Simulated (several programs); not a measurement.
Many methods on one cell: Ga4SbP3 (ordering on zincblende)

Ga4SbP3 as one 8-atom ordering (P-4m2) on the zincblende lattice, relaxed with r2SCAN in the unnamed code, was computed with several methods. It is tetragonal, P-4m2 (No. 115); conventional cell a = 3.976 Å, c = 11.236 Å, 22.20 Å³ an atom. Around P lie 4 Ga at 2.39 Å; around Ga lie 4 P at 2.39 Å; around Ga lie 2 P at 2.39 Å and 2 Sb at 2.58 Å; around Sb lie 4 Ga at 2.58 Å. All values are calculated for a non-magnetic cell, which may be hypothetical.

```cif
data_structure
_symmetry_space_group_name_H-M 'P-4m2'
_symmetry_Int_Tables_number 115
_cell_length_a 3.9757
_cell_length_b 3.9757
_cell_length_c 11.2362
_cell_angle_alpha 90.000
_cell_angle_beta 90.000
_cell_angle_gamma 90.000
_cell_volume 177.60
loop_
_atom_site_label
_atom_site_type_symbol
_atom_site_symmetry_multiplicity
_atom_site_Wyckoff_symbol
_atom_site_fract_x
_atom_site_fract_y
_atom_site_fract_z
_atom_site_occupancy
P1 P 2 e 0.00000 0.00000 0.23621 1
Ga1 Ga 2 g 0.00000 0.50000 0.11794 1
P2 P 1 b 0.50000 0.50000 0.00000 1
Ga2 Ga 2 g 0.00000 0.50000 0.64593 1
Sb1 Sb 1 c 0.50000 0.50000 0.50000 1
```

Gaps and times are for a single point on this cell; volume and bulk modulus come from each method's own relaxation or energy curve at fixed shape, which is too stiff where a cell has free coordinates or axes. Times are rough, from shared hosts (AMD EPYC 9R45 96-Core Processor; Arm Neoverse V1), and each method has its own mesh and cell size. A dagger marks a closed or tiny gap in a crystal that DFT finds insulating: a failure of the method or a wrong SCF state. A double dagger marks a value from a curve with shape and coordinates held. PM7 (MOPAC): levels, charges or heat of formation failed a check of plausibility, so no values are given. A star marks a curve whose lowest point is an end point. PM6 (MOPAC), PM7 (MOPAC), GFN1-xTB (tblite), GFN2-xTB (tblite) treat a cluster of cells at its zone centre, which samples few k points: where these miss a band edge, the gap comes out too large for that reason alone. Gaps from k meshes are read at a limited set of points (mesh, symmetry points, PBE's band edges), so each method's own least gap may be somewhat smaller. xTB and the PM methods were fitted mostly to molecules, and can miss a solid's gap by electronvolts. Minimal bases can be far off for gaps. Times of the plane-wave rungs are withheld (a dash), since they come from other jobs, hosts and meshes; the meshes of hybrids and Hartree-Fock don't converge their gaps to the digits shown. GLLB-SC's gap includes the derivative discontinuity. d marks a direct gap, i an indirect one (no mark: not told apart), a dash a value that wasn't computed or didn't pass its checks.

```json
{"method": "light PBE (260 eV, its own mesh)", "kind": "light plane-wave", "gap (eV)": "0.69 d", "own volume (Å³/atom)": "–", "bulk modulus (GPa)": "–", "atoms computed": "8", "processor time": "4.3 s"}
{"method": "GFN1-xTB (tblite)", "kind": "tight binding", "gap (eV)": "0.00†", "own volume (Å³/atom)": "24.48*‡", "bulk modulus (GPa)": "–", "atoms computed": "cluster", "processor time": "–"}
{"method": "PM6 (MOPAC)", "kind": "semi-empirical", "gap (eV)": "6.01", "own volume (Å³/atom)": "–", "bulk modulus (GPa)": "–", "atoms computed": "cluster", "processor time": "–"}
{"method": "GFN2-xTB (tblite)", "kind": "tight binding", "gap (eV)": "2.04", "own volume (Å³/atom)": "–", "bulk modulus (GPa)": "–", "atoms computed": "cluster", "processor time": "–"}
{"method": "PM7 (MOPAC)", "kind": "semi-empirical", "gap (eV)": "–", "own volume (Å³/atom)": "–", "bulk modulus (GPa)": "–", "atoms computed": "cluster", "processor time": "–"}
{"method": "PBE/SZV (CP2K)", "kind": "small basis", "gap (eV)": "1.12 d", "own volume (Å³/atom)": "–", "bulk modulus (GPa)": "–", "atoms computed": "8", "processor time": "–"}
{"method": "PBE", "kind": "semilocal", "gap (eV)": "0.69 d", "own volume (Å³/atom)": "22.92", "bulk modulus (GPa)": "67‡", "atoms computed": "8", "processor time": "–"}
{"method": "r2SCAN", "kind": "semilocal", "gap (eV)": "1.05 i", "own volume (Å³/atom)": "22.20", "bulk modulus (GPa)": "77‡", "atoms computed": "8", "processor time": "–"}
{"method": "PBE/DZVP (CP2K)", "kind": "small basis", "gap (eV)": "0.65 d", "own volume (Å³/atom)": "–", "bulk modulus (GPa)": "–", "atoms computed": "8", "processor time": "–"}
{"method": "GLLB-SC (GPAW)", "kind": "model potential", "gap (eV)": "1.30", "own volume (Å³/atom)": "–", "bulk modulus (GPa)": "–", "atoms computed": "8", "processor time": "–"}
{"method": "PBE+SOC", "kind": "semilocal", "gap (eV)": "0.55 d", "own volume (Å³/atom)": "–", "bulk modulus (GPa)": "–", "atoms computed": "8", "processor time": "–"}
{"method": "PBE0", "kind": "hybrid", "gap (eV)": "2.09 d", "own volume (Å³/atom)": "–", "bulk modulus (GPa)": "–", "atoms computed": "8", "processor time": "–"}
{"method": "HSE06", "kind": "hybrid", "gap (eV)": "1.44 d", "own volume (Å³/atom)": "–", "bulk modulus (GPa)": "–", "atoms computed": "8", "processor time": "–"}
```

Against HSE06 (1.44 eV) and with closed or daggered gaps left aside, the nearest gap at the points sampled is that of GLLB-SC (GPAW) (-0.13 eV) and the farthest that of PM6 (MOPAC) (+4.57 eV). HSE06 is only a yardstick of convenience, and nearness to it can be luck.

Volumes against r2SCAN's: PBE +3.2 %.

Only the rows marked +SOC include spin-orbit coupling.
